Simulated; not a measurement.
# Sn4C: from a guess to a relaxed structure, part 2 of 4

Aim: relax a trial structure of Sn4C and see where it ends.

DFT PBE, scalar-relativistic, plane waves, PAW. Earlier steps stand in the parts before.

### 3 Rough relaxation on the coarse mesh

Input file input.yaml:

```yaml
crystal:
  lattice:
    - [5.68994378, 0.0, 0.0]
    - [0.0, 5.68994378, 0.0]
    - [0.0, 0.0, 4.41951915]
  atoms:
    - { symbol: Sn, position: [0.72751907, 0.0, 0.49547405] }
    - { symbol: Sn, position: [0.27248093, 0.0, 0.49547405] }
    - { symbol: Sn, position: [0.0, 0.72751907, 0.49547405] }
    - { symbol: Sn, position: [0.0, 0.27248093, 0.49547405] }
    - { symbol: C, position: [0.0, 0.0, 0.77760421] }
basis:
  ecutwfc: 420
kpoints:
  mp_grid: { grid: [4, 4, 4] }
hamiltonian:
  xc: pbe
scf:
  occupations: { method: gaussian, width: 0.1 }
  lower_state_search: "off"
output:
  forces: true
  stress: true
  eigenvalues: true
relax:
  adjacent_minimum: "off"
  f_tol: 0.04
  max_steps: 70
  cell: { stress_tol: 0.4 }
```

Started as:

```console
$ dft run input.yaml --threads 1 --pin off --max-ram 2560MiB --backend cpu --events-out ev --progress --plain --runs-dir out
```

What it wrote:

```text
Warning: RAYON_NUM_THREADS=1 ignored (pool sized by the plan → 1); use --threads N
Engine: dft, x86_64-unknown-linux-gnu
Pseudopotentials: kind: paw
Pseudopotential: Sn, paw, valence charge 14, recommended cutoff 420 eV (normal), Sn.paw
Pseudopotential: C, paw, valence charge 4, recommended cutoff 420 eV (normal), C.paw
Functional definition: PBE
  parameter kappa = 0.804
  parameter beta = 0.06672455060314922
  exchange = pbe_x(kappa = kappa, mu = beta*pi^2/3)
  correlation = pbe_c(beta = beta)
Crystal: 5 atoms, lattice volume = 143.084 Å³
Basis set: ecut = 420 eV, 2779 PW (Γ), exchange–correlation on 80×80×60 points (8 copies of the dense FFT grid, shifted against one another)
Bands: 36, of which v1, the nominal top of the filled ones, is band 30 counted from 1 (29 counted from 0)
Symmetry: 8 space group operations
Space group: P4mm (ITA 99), of the structure as read, at distance tolerance 5.2e-5 Å
k-points: 18 of 64 (time reversal used)
Non-local potential: Sn, projectors of the file, l = 0: 2, l = 1: 2, l = 2: 2, l = 3: 2
Non-local potential: C, projectors of the file, l = 0: 2, l = 1: 2, l = 2: 1
PAW form: soft (Blöchl's): semilocal exchange-correlation on the pseudo side does not see the compensation charge
PAW one-centre angular grid: Sn, 590 points (default); XC on 64 Gauss nodes
PAW one-centre angular grid: C, 110 points (default); XC on 64 Gauss nodes
Initial density: superposition of atomic densities (neutral atoms: chi_scale 0, normalization atom), corrected by the library's trained network
Initial wavefunctions: pseudopotential atomic-orbital guess
Functional: x = pbe(κ = 0.804, μ = 0.2195149727645171), c = pbe(β = 0.06672455060314922)
SCF iter   1: F=—  HF=-24328.516486 eV  |F-HF|=—  |Δ(HF+E_count)|=         —  Δρ=1.06e-2  dr2=2.75e-1  ethr=1.77e-3  ⟨swp⟩=7.6  Hψ=3441  notcnv=0
preconditioner: auto → Resta (q_TF=auto, 2.360 Å⁻¹)  ε∞=2.4  [insulator: Δε(μ)=0.209 eV  Ē_g=20.010 eV  σ=0.100 eV  W_gap=0.51  n_scr=30 (ndim 8)  ℏωp=24.0 eV  f_vac=0.226  D(μ)=0.79/eV (n_scr^D=0)  ε∞_Penn≈2.4]
SCF iter   2: F=—  HF=-24328.479689 eV  |F-HF|=—  |Δ(HF+E_count)|=   3.68e-2  Δρ=5.44e-3  dr2=6.01e-2  ethr=4.59e-4  ⟨swp⟩=3.0  Hψ=1025  notcnv=0  defer=19
preconditioner: auto → LDOS  [insulator: Δε(μ)=0.311 eV  Ē_g=20.067 eV  σ=0.100 eV  W_gap=0.58  n_scr=30 (ndim 8)  ℏωp=24.0 eV  f_vac=0.227  D(μ)=1.00/eV (n_scr^D=4)  ε∞_Penn≈2.4  β→1.0]
SCF iter   3: F=—  HF=-24328.473872 eV  |F-HF|=—  |Δ(HF+E_count)|=   5.82e-3  Δρ=1.12e-3  dr2=3.05e-3  ethr=1.00e-4  ⟨swp⟩=2.0  Hψ=885  notcnv=0  defer=19
SCF iter   4: F=—  HF=-24328.474917 eV  |F-HF|=—  |Δ(HF+E_count)|=   1.05e-3  Δρ=4.66e-4  dr2=4.80e-4  ethr=5.09e-6  ⟨swp⟩=3.0  Hψ=1227  notcnv=0  defer=19
SCF iter   5: F=—  HF=-24328.475025 eV  |F-HF|=—  |Δ(HF+E_count)|=   1.08e-4  Δρ=1.43e-4  dr2=4.78e-5  ethr=8.00e-7  ⟨swp⟩=2.0  Hψ=1170  notcnv=0  defer=19
SCF iter   6: F=—  HF=-24328.475075 eV  |F-HF|=—  |Δ(HF+E_count)|=   5.04e-5  Δρ=3.55e-5  dr2=2.32e-6  ethr=7.96e-8  ⟨swp⟩=2.0  Hψ=1191  notcnv=0  defer=21
SCF iter   7: F=—  HF=-24328.475078 eV  |F-HF|=—  |Δ(HF+E_count)|=   2.62e-6  Δρ=1.01e-5  dr2=2.06e-7  ethr=3.86e-9  ⟨swp⟩=2.1  Hψ=1171  notcnv=0  defer=21
SCF iter   8: F=-24328.475078 eV  HF=-24328.475078 eV  |F-HF|=9.92e-9  |Δ(HF+E_count)|=   1.66e-7  Δρ=3.44e-6  dr2=1.94e-8  ethr=1.67e-10  ⟨swp⟩=12.3  Hψ=3192  notcnv=0
SCF 1 converged in 8 iterations: F = -24328.475078 eV  dr2 = 1.94e-8
relax step   1: F+E_penalty+E_count = -24328.47507828 eV  Δ(F+E_penalty+E_count) = +0.000e0 eV  max|allowed force component| = 1.747e1 eV/Å  Δτ_max = 0.0000 Å  P = +54.661 GPa  Ω = 143.084 Å³  (8 SCF iters, dr2 threshold 1.00e-7 eV, accepted)
[... from here on, the SCF cycles and remarks between the steps are left out ...]
relax step   2: F+E_penalty+E_count = -24337.31283295 eV  Δ(F+E_penalty+E_count) = -8.838e0 eV  max|allowed force component| = 3.271e0 eV/Å  Δτ_max = 0.1797 Å  P = +21.100 GPa  Ω = 157.583 Å³  energy of the carried Pulay correction = -1.397e-2 eV  (8 SCF iters, dr2 threshold 5.00e-7 eV, accepted)
relax step   3: F+E_penalty+E_count = -24339.51643908 eV  Δ(F+E_penalty+E_count) = -2.204e0 eV  max|allowed force component| = 2.207e0 eV/Å  Δτ_max = 0.0507 Å  P = +13.078 GPa  Ω = 166.549 Å³  energy of the carried Pulay correction = -2.196e-2 eV  (7 SCF iters, dr2 threshold 5.00e-7 eV, accepted)
relax step   4: F+E_penalty+E_count = -24340.94564554 eV  Δ(F+E_penalty+E_count) = -1.429e0 eV  max|allowed force component| = 1.132e0 eV/Å  Δτ_max = 0.0575 Å  P = +6.046 GPa  Ω = 179.293 Å³  energy of the carried Pulay correction = -3.256e-2 eV  (7 SCF iters, dr2 threshold 5.00e-7 eV, accepted)
relax step   5: F+E_penalty+E_count = -24341.70436412 eV  Δ(F+E_penalty+E_count) = -7.587e-1 eV  max|allowed force component| = 8.478e-1 eV/Å  Δτ_max = 0.0976 Å  P = +1.916 GPa  Ω = 184.163 Å³  energy of the carried Pulay correction = -3.640e-2 eV  (8 SCF iters, dr2 threshold 5.00e-7 eV, accepted)
relax step   6: F+E_penalty+E_count = -24342.14213233 eV  Δ(F+E_penalty+E_count) = -4.378e-1 eV  max|allowed force component| = 8.336e-1 eV/Å  Δτ_max = 0.1081 Å  P = +0.207 GPa  Ω = 181.050 Å³  energy of the carried Pulay correction = -3.396e-2 eV  (6 SCF iters, dr2 threshold 5.00e-7 eV, accepted)
relax step   7: F+E_penalty+E_count = -24342.47935983 eV  Δ(F+E_penalty+E_count) = -3.372e-1 eV  max|allowed force component| = 6.721e-1 eV/Å  Δτ_max = 0.1112 Å  P = -0.212 GPa  Ω = 174.471 Å³  energy of the carried Pulay correction = -2.865e-2 eV  (6 SCF iters, dr2 threshold 5.00e-7 eV, accepted)
relax step   8: F+E_penalty+E_count = -24342.64701571 eV  Δ(F+E_penalty+E_count) = -1.677e-1 eV  max|allowed force component| = 3.886e-1 eV/Å  Δτ_max = 0.1323 Å  P = +0.359 GPa  Ω = 166.636 Å³  energy of the carried Pulay correction = -2.204e-2 eV  (6 SCF iters, dr2 threshold 5.00e-7 eV, accepted)
relax step   9: F+E_penalty+E_count = -24342.66147251 eV  Δ(F+E_penalty+E_count) = -1.446e-2 eV  max|allowed force component| = 2.764e-1 eV/Å  Δτ_max = 0.2000 Å  P = -1.364 GPa  Ω = 171.289 Å³  energy of the carried Pulay correction = -2.600e-2 eV  (6 SCF iters, dr2 threshold 5.00e-7 eV, accepted)
relax step  10: F+E_penalty+E_count = -24342.62748250 eV  Δ(F+E_penalty+E_count) = +3.399e-2 eV  max|allowed force component| = 2.827e-1 eV/Å  Δτ_max = 0.1390 Å  P = +1.679 GPa  Ω = 162.515 Å³  energy of the carried Pulay correction = -1.843e-2 eV  (6 SCF iters, dr2 threshold 5.00e-7 eV, rejected (line search))
relax step  11: F+E_penalty+E_count = -24342.68591038 eV  Δ(F+E_penalty+E_count) = -2.444e-2 eV  max|allowed force component| = 5.009e-2 eV/Å  Δτ_max = 0.0076 Å  P = +0.181 GPa  Ω = 167.280 Å³  energy of the carried Pulay correction = -2.259e-2 eV  (7 SCF iters, accepted)
relax step  12: F+E_penalty+E_count = -24342.68592917 eV  Δ(F+E_penalty+E_count) = -1.879e-5 eV  max|allowed force component| = 2.437e-4 eV/Å  Δτ_max = 0.0015 Å  P = -0.005 GPa  Ω = 167.745 Å³  energy of the carried Pulay correction = -2.299e-2 eV  (5 SCF iters, dr2 threshold 1.57e-7 eV, accepted)
relax step  13: F+E_penalty+E_count = -24342.88683807 eV  Δ(F+E_penalty+E_count) = -2.009e-1 eV  max|allowed force component| = 3.019e-2 eV/Å  Δτ_max = 0.0000 Å  P = +1.405 GPa  Ω = 167.745 Å³  stress off target by 2.14e0 GPa  SCF on the basis re-selected at this cell (its energy is not comparable with the rows above)  (7 SCF iters)
relax step  14: F+E_penalty+E_count = -24342.95207488 eV  Δ(F+E_penalty+E_count) = -6.524e-2 eV  max|allowed force component| = 3.823e-2 eV/Å  Δτ_max = 0.0248 Å  P = +0.532 GPa  Ω = 173.857 Å³  energy of the carried Pulay correction = -2.314e-3 eV  (6 SCF iters, dr2 threshold 5.00e-7 eV, accepted)
relax step  15: F+E_penalty+E_count = -24342.97365082 eV  Δ(F+E_penalty+E_count) = -2.158e-2 eV  max|allowed force component| = 9.104e-2 eV/Å  Δτ_max = 0.0107 Å  P = +0.272 GPa  Ω = 176.474 Å³  energy of the carried Pulay correction = -3.431e-3 eV  (6 SCF iters, dr2 threshold 5.00e-7 eV, accepted)
relax step  16: F+E_penalty+E_count = -24342.99921863 eV  Δ(F+E_penalty+E_count) = -2.557e-2 eV  max|allowed force component| = 3.113e-2 eV/Å  Δτ_max = 0.0457 Å  P = -0.167 GPa  Ω = 185.473 Å³  energy of the carried Pulay correction = -7.778e-3 eV  (7 SCF iters, dr2 threshold 5.00e-7 eV, accepted)
relax step  17: F+E_penalty+E_count = -24343.00204212 eV  Δ(F+E_penalty+E_count) = -2.823e-3 eV  max|allowed force component| = 4.261e-2 eV/Å  Δτ_max = 0.0017 Å  P = -0.026 GPa  Ω = 184.340 Å³  energy of the carried Pulay correction = -7.202e-3 eV  (7 SCF iters, accepted)
relax step  18: F+E_penalty+E_count = -24343.00378931 eV  Δ(F+E_penalty+E_count) = -1.747e-3 eV  max|allowed force component| = 6.989e-3 eV/Å  Δτ_max = 0.0091 Å  P = +0.074 GPa  Ω = 182.128 Å³  energy of the carried Pulay correction = -6.093e-3 eV  (6 SCF iters, dr2 threshold 1.13e-7 eV, accepted)
relax step  19: F+E_penalty+E_count = -24343.00353063 eV  Δ(F+E_penalty+E_count) = +2.587e-4 eV  max|allowed force component| = 1.008e-2 eV/Å  Δτ_max = 0.0027 Å  P = -0.027 GPa  Ω = 183.036 Å³  energy of the carried Pulay correction = -6.544e-3 eV  (6 SCF iters, accepted)
relax step  20: F+E_penalty+E_count = -24343.00359554 eV  Δ(F+E_penalty+E_count) = -6.492e-5 eV  max|allowed force component| = 9.096e-3 eV/Å  Δτ_max = 0.0011 Å  P = -0.005 GPa  Ω = 183.011 Å³  energy of the carried Pulay correction = -6.530e-3 eV  (6 SCF iters, accepted)
relax step  21: F+E_penalty+E_count = -24343.00366187 eV  Δ(F+E_penalty+E_count) = -6.632e-5 eV  max|allowed force component| = 1.001e-2 eV/Å  Δτ_max = 0.0019 Å  P = +0.004 GPa  Ω = 182.917 Å³  energy of the carried Pulay correction = -6.483e-3 eV  (5 SCF iters, accepted)
relax step  22: F+E_penalty+E_count = -24343.00455368 eV  Δ(F+E_penalty+E_count) = -8.918e-4 eV  max|allowed force component| = 2.765e-2 eV/Å  Δτ_max = 0.0398 Å  P = +0.093 GPa  Ω = 182.006 Å³  energy of the carried Pulay correction = -6.037e-3 eV  (7 SCF iters, accepted)
relax step  23: F+E_penalty+E_count = -24343.00620892 eV  Δ(F+E_penalty+E_count) = -1.655e-3 eV  max|allowed force component| = 4.418e-2 eV/Å  Δτ_max = 0.0555 Å  P = +0.190 GPa  Ω = 181.238 Å³  energy of the carried Pulay correction = -5.667e-3 eV  (7 SCF iters, accepted)
relax step  24: F+E_penalty+E_count = -24343.01298794 eV  Δ(F+E_penalty+E_count) = -6.779e-3 eV  max|allowed force component| = 4.310e-2 eV/Å  Δτ_max = 0.1367 Å  P = +0.045 GPa  Ω = 183.058 Å³  energy of the carried Pulay correction = -6.565e-3 eV  (6 SCF iters, dr2 threshold 1.22e-7 eV, accepted)
relax step  25: F+E_penalty+E_count = -24343.01678461 eV  Δ(F+E_penalty+E_count) = -3.797e-3 eV  max|allowed force component| = 2.023e-1 eV/Å  Δτ_max = 0.1961 Å  P = +0.425 GPa  Ω = 182.828 Å³  energy of the carried Pulay correction = -6.463e-3 eV  (8 SCF iters, dr2 threshold 1.16e-7 eV, accepted)
relax step  26: F+E_penalty+E_count = -24343.10466219 eV  Δ(F+E_penalty+E_count) = -8.788e-2 eV  max|allowed force component| = 3.953e-1 eV/Å  Δτ_max = 0.1958 Å  P = +0.249 GPa  Ω = 184.913 Å³  energy of the carried Pulay correction = -7.559e-3 eV  (9 SCF iters, dr2 threshold 5.00e-7 eV, accepted)
relax step  27: F+E_penalty+E_count = -24343.36841715 eV  Δ(F+E_penalty+E_count) = -2.638e-1 eV  max|allowed force component| = 7.776e-1 eV/Å  Δτ_max = 0.1953 Å  P = +0.735 GPa  Ω = 180.453 Å³  energy of the carried Pulay correction = -5.413e-3 eV  (7 SCF iters, dr2 threshold 5.00e-7 eV, accepted)
relax step  28: F+E_penalty+E_count = -24343.47496021 eV  Δ(F+E_penalty+E_count) = -1.065e-1 eV  max|allowed force component| = 5.501e-1 eV/Å  Δτ_max = 0.1947 Å  P = +0.045 GPa  Ω = 183.606 Å³  energy of the carried Pulay correction = -6.950e-3 eV  (7 SCF iters, dr2 threshold 5.00e-7 eV, accepted)
relax step  29: F+E_penalty+E_count = -24343.56080297 eV  Δ(F+E_penalty+E_count) = -8.584e-2 eV  max|allowed force component| = 2.823e-1 eV/Å  Δτ_max = 0.1981 Å  P = +0.102 GPa  Ω = 187.612 Å³  energy of the carried Pulay correction = -9.063e-3 eV  (6 SCF iters, dr2 threshold 5.00e-7 eV, accepted)
relax step  30: F+E_penalty+E_count = -24343.53444372 eV  Δ(F+E_penalty+E_count) = +2.636e-2 eV  max|allowed force component| = 1.708e-1 eV/Å  Δτ_max = 0.1939 Å  P = -0.529 GPa  Ω = 197.308 Å³  energy of the carried Pulay correction = -1.492e-2 eV  (6 SCF iters, dr2 threshold 5.00e-7 eV, rejected (line search))
relax step  31: F+E_penalty+E_count = -24343.58281466 eV  Δ(F+E_penalty+E_count) = -2.201e-2 eV  max|allowed force component| = 1.920e-1 eV/Å  Δτ_max = 0.0945 Å  P = +0.070 GPa  Ω = 190.135 Å³  energy of the carried Pulay correction = -1.049e-2 eV  (7 SCF iters, accepted)
relax step  32: F+E_penalty+E_count = -24343.59701504 eV  Δ(F+E_penalty+E_count) = -1.420e-2 eV  max|allowed force component| = 1.471e-1 eV/Å  Δτ_max = 0.1000 Å  P = +0.051 GPa  Ω = 191.347 Å³  energy of the carried Pulay correction = -1.120e-2 eV  (5 SCF iters, dr2 threshold 5.00e-7 eV, accepted)
relax step  33: F+E_penalty+E_count = -24343.61108036 eV  Δ(F+E_penalty+E_count) = -1.407e-2 eV  max|allowed force component| = 8.273e-2 eV/Å  Δτ_max = 0.1462 Å  P = +0.057 GPa  Ω = 193.858 Å³  energy of the carried Pulay correction = -1.273e-2 eV  (6 SCF iters, dr2 threshold 5.00e-7 eV, accepted)
relax step  34: F+E_penalty+E_count = -24343.61677209 eV  Δ(F+E_penalty+E_count) = -5.692e-3 eV  max|allowed force component| = 5.702e-2 eV/Å  Δτ_max = 0.1951 Å  P = -0.155 GPa  Ω = 196.218 Å³  energy of the carried Pulay correction = -1.424e-2 eV  (6 SCF iters, dr2 threshold 4.28e-7 eV, accepted)
relax step  35: F+E_penalty+E_count = -24343.61781960 eV  Δ(F+E_penalty+E_count) = -1.048e-3 eV  max|allowed force component| = 2.207e-3 eV/Å  Δτ_max = 0.0021 Å  P = +0.003 GPa  Ω = 195.468 Å³  energy of the carried Pulay correction = -1.375e-2 eV  (5 SCF iters, dr2 threshold 2.03e-7 eV, accepted)
relax step  36: F+E_penalty+E_count = -24343.67125787 eV  Δ(F+E_penalty+E_count) = -5.344e-2 eV  max|allowed force component| = 9.534e-3 eV/Å  Δτ_max = 0.0000 Å  P = +0.261 GPa  Ω = 195.468 Å³  stress off target by 4.11e-1 GPa  SCF on the basis re-selected at this cell (its energy is not comparable with the rows above)  (7 SCF iters)
relax step  37: F+E_penalty+E_count = -24343.68176259 eV  Δ(F+E_penalty+E_count) = -1.050e-2 eV  max|allowed force component| = 1.064e-2 eV/Å  Δτ_max = 0.0253 Å  P = +0.242 GPa  Ω = 202.154 Å³  energy of the carried Pulay correction = -2.574e-3 eV  (6 SCF iters, dr2 threshold 4.23e-7 eV, accepted)
relax step  38: F+E_penalty+E_count = -24343.68445118 eV  Δ(F+E_penalty+E_count) = -2.689e-3 eV  max|allowed force component| = 9.759e-3 eV/Å  Δτ_max = 0.0000 Å  P = +0.239 GPa  Ω = 202.154 Å³  stress off target by 2.50e-1 GPa  SCF on the basis re-selected at this cell (its energy is not comparable with the rows above)  (4 SCF iters)
basis re-selected at this cell: Δ(F+E_penalty+E_count) = -2.689e-3 eV, ΔP = -0.003 GPa vs the last step (what re-selecting the basis moved, of the pressure what is left beyond the Pulay correction that the steps carried, after the strain that the cell walked since its last selection, with what the two solves' SCF thresholds leave and, on support functions, any second-order correction that the steps lacked; it is no measure of the basis error at this ecutwfc). The dense FFT grid was sized anew with the basis: this SCF ran on 60×60×24 points, the steps before it on 54×54×24, so part of this shift can come from that change (see relax.cell in the input reference). This SCF's stress stands 2.50e-1 GPa from its target on what of the cell is left free (relax.cell.stress_tol is 4.00e-1 GPa) and its largest allowed force component is 9.76e-3 eV/Å (relax.f_tol is 4.00e-2 eV/Å): within both
SCF converged after 4 iterations
Free energy (F): -24343.684451 eV
Harris-Foulkes:  -24343.684451 eV  (|F-HF|=1.67e-9)
Internal energy: -24343.669021 eV  (E = F + TS)
E sigma→0 (E₀):  -24343.676736 eV
Entropy (-TS):   -0.015430 eV (-3.086 meV/atom)
Fermi energy:    4.410926 eV
--- Per-component energies (eV) ---
  E_band       = -686.916837
  E_kinetic    = 827.315109
  E_local      = -8025.838595  (includes V_loc(G=0)·N_el)
  E_nonlocal   = -102.619741
  E_hartree    = 4237.566135
  E_xc         = -1575.347550
  E_vxc        = -439.223397  (∫ρ·V_xc dr)
  E_paw        = -16640.579005  (= ΣΔE_a)
  E_vpaw       = -1421.686740  (= ΣTr[D̂ρ^β])
  E_aug_tail   = 0.000004  (compensation charges beyond the density's cutoff)
  E_ewald      = -3064.165377
  E_smearing   = -0.015430  (= −TS)
  E_closure    = -0.000000  (closes the sum)
  Σ components = -24343.684451   (vs F -24343.684451, Δ=0.00e0)
--- Forces (eV/Å), atoms counted from 1 ---
  atom   1  Sn    -0.00975945    -0.00000000     0.00021528
  atom   2  Sn     0.00975945     0.00000000     0.00021528
  atom   3  Sn    -0.00000000    -0.00975945     0.00021528
  atom   4  Sn     0.00000000     0.00975945     0.00021528
  atom   5  C     -0.00000000    -0.00000000    -0.00086043
  max |Σ_I F_I| component: 6.94e-7 eV/Å
--- Stress (GPa, compression-positive) ---
        0.234438      -0.000000       0.000000
       -0.000000       0.234438       0.000000
        0.000000       0.000000       0.249522
  P = ⅓ Tr σ = 0.2395 GPa (2.395 kbar)
--- Band table (eV; the first three rows and the last of 18) ---
  k-point 0: bands = ["-17.2596", "-17.2230", "-17.2230", "-17.1819", "-17.1171", "-17.0937", "-17.0207", "-17.0207", "-16.9864", "-16.9864", "-16.9718", "-16.9593", "-16.9451", "-16.9451", "-16.9222", "-16.9082", "-16.8952", "-16.8749", "-16.8749", "-16.8650", "-7.9890", "-4.2963", "-4.2963", "-2.9492", "-2.5192", "1.8577", "2.2240", "2.2240", "3.9037", "3.9037", "4.8270", "5.2246", "5.5716", "7.3418", "7.5821", "10.1113"]
[... 3 lines left out ...]
--- Relaxed structure (35 steps of the walk, 33 accepted, 3 SCFs on fresh bases) ---
  F+E_penalty+E_count = -24343.68445118 eV   max|allowed force component| = 9.759e-3 eV/Å   (the final SCF, on the basis selected at the relaxed cell)
  cell:  # Å, volume = 202.1545 Å³
    - [8.191798486224721, -1.4666151854606621e-33, 1.697083286033052e-32]
    - [-3.9808126462503685e-33, 8.191798486224723, 0.0]
    - [1.3181662898201782e-32, 0.0, 3.012484834677019]
  atoms:
    - { symbol: Sn, position: [0.7254462695759727, 2.477112039639792e-19, 0.35183320083708064] }
    - { symbol: Sn, position: [0.2745537304240274, 2.4771120396397937e-19, 0.35183320083708064] }
    - { symbol: Sn, position: [1.5434313477756368e-19, 0.7254462695759727, 0.35183320083708064] }
    - { symbol: Sn, position: [1.543431347775619e-19, 0.2745537304240274, 0.35183320083708064] }
    - { symbol: C, position: [1.543431347775495e-19, 2.4771120396397937e-19, 1.3521676066516768] }
```

It took 6.6 min on 1 thread of AMD EPYC 7R43 (Zen 3), shared host; peak memory 0.47 GiB.

Relaxation path:

```csv
step,E - E(step 1) (eV/cell),largest force component (eV/Å),pressure (GPa),volume (Å³)
1,0.0000,17.4659,54.66,143.08
2,-8.8378,3.2709,21.10,157.58
3,-11.0414,2.2066,13.08,166.55
4,-12.4706,1.1318,6.05,179.29
5,-13.2293,0.8478,1.92,184.16
6,-13.6671,0.8336,0.21,181.05
7,-14.0043,0.6721,-0.21,174.47
8,-14.1719,0.3886,0.36,166.64
9,-14.1864,0.2764,-1.36,171.29
10,-14.1524,0.2827,1.68,162.51
11,-14.2108,0.0501,0.18,167.28
12,-14.2109,0.0002,-0.01,167.74
13,-14.4118,0.0302,1.41,167.74
14,-14.4770,0.0382,0.53,173.86
15,-14.4986,0.0910,0.27,176.47
16,-14.5241,0.0311,-0.17,185.47
17,-14.5270,0.0426,-0.03,184.34
18,-14.5287,0.0070,0.07,182.13
19,-14.5285,0.0101,-0.03,183.04
20,-14.5285,0.0091,0.00,183.01
21,-14.5286,0.0100,0.00,182.92
22,-14.5295,0.0276,0.09,182.01
23,-14.5311,0.0442,0.19,181.24
24,-14.5379,0.0431,0.04,183.06
25,-14.5417,0.2023,0.42,182.83
26,-14.6296,0.3953,0.25,184.91
27,-14.8933,0.7776,0.73,180.45
28,-14.9999,0.5501,0.04,183.61
29,-15.0857,0.2823,0.10,187.61
30,-15.0594,0.1708,-0.53,197.31
31,-15.1077,0.1920,0.07,190.14
32,-15.1219,0.1471,0.05,191.35
33,-15.1360,0.0827,0.06,193.86
34,-15.1417,0.0570,-0.16,196.22
35,-15.1427,0.0022,0.00,195.47
36,-15.1962,0.0095,0.26,195.47
37,-15.2067,0.0106,0.24,202.15
38,-15.2094,0.0098,0.24,202.15
```

Step 1 is the start. Steps 13, 36, 38 each repeat the geometry before them on a plane-wave basis chosen anew, so the energy can jump there without any move. Steps 10, 30 were tried and not accepted.

|  | before | after | change |
| --- | --- | --- | --- |
| a (Å) | 5.690 | 8.192 | +44.0 % |
| b (Å) | 5.690 | 8.192 | +44.0 % |
| c (Å) | 4.420 | 3.012 | -31.8 % |
| volume (Å³/atom) | 28.62 | 40.43 | +41.3 % |
| shortest distance (Å) | 1.990 | 2.249 | +13.0 % |
| space group (0.01 Å) | P4mm | P4/mmm | changed |

The end holds layers, chains or molecules that no bond joins, and this functional has no dispersion term, so the space between them comes out too large.

Forces and stress were held to the start's 8 operations: a distortion of lower symmetry was not tested.

[end of part 2 of 4]
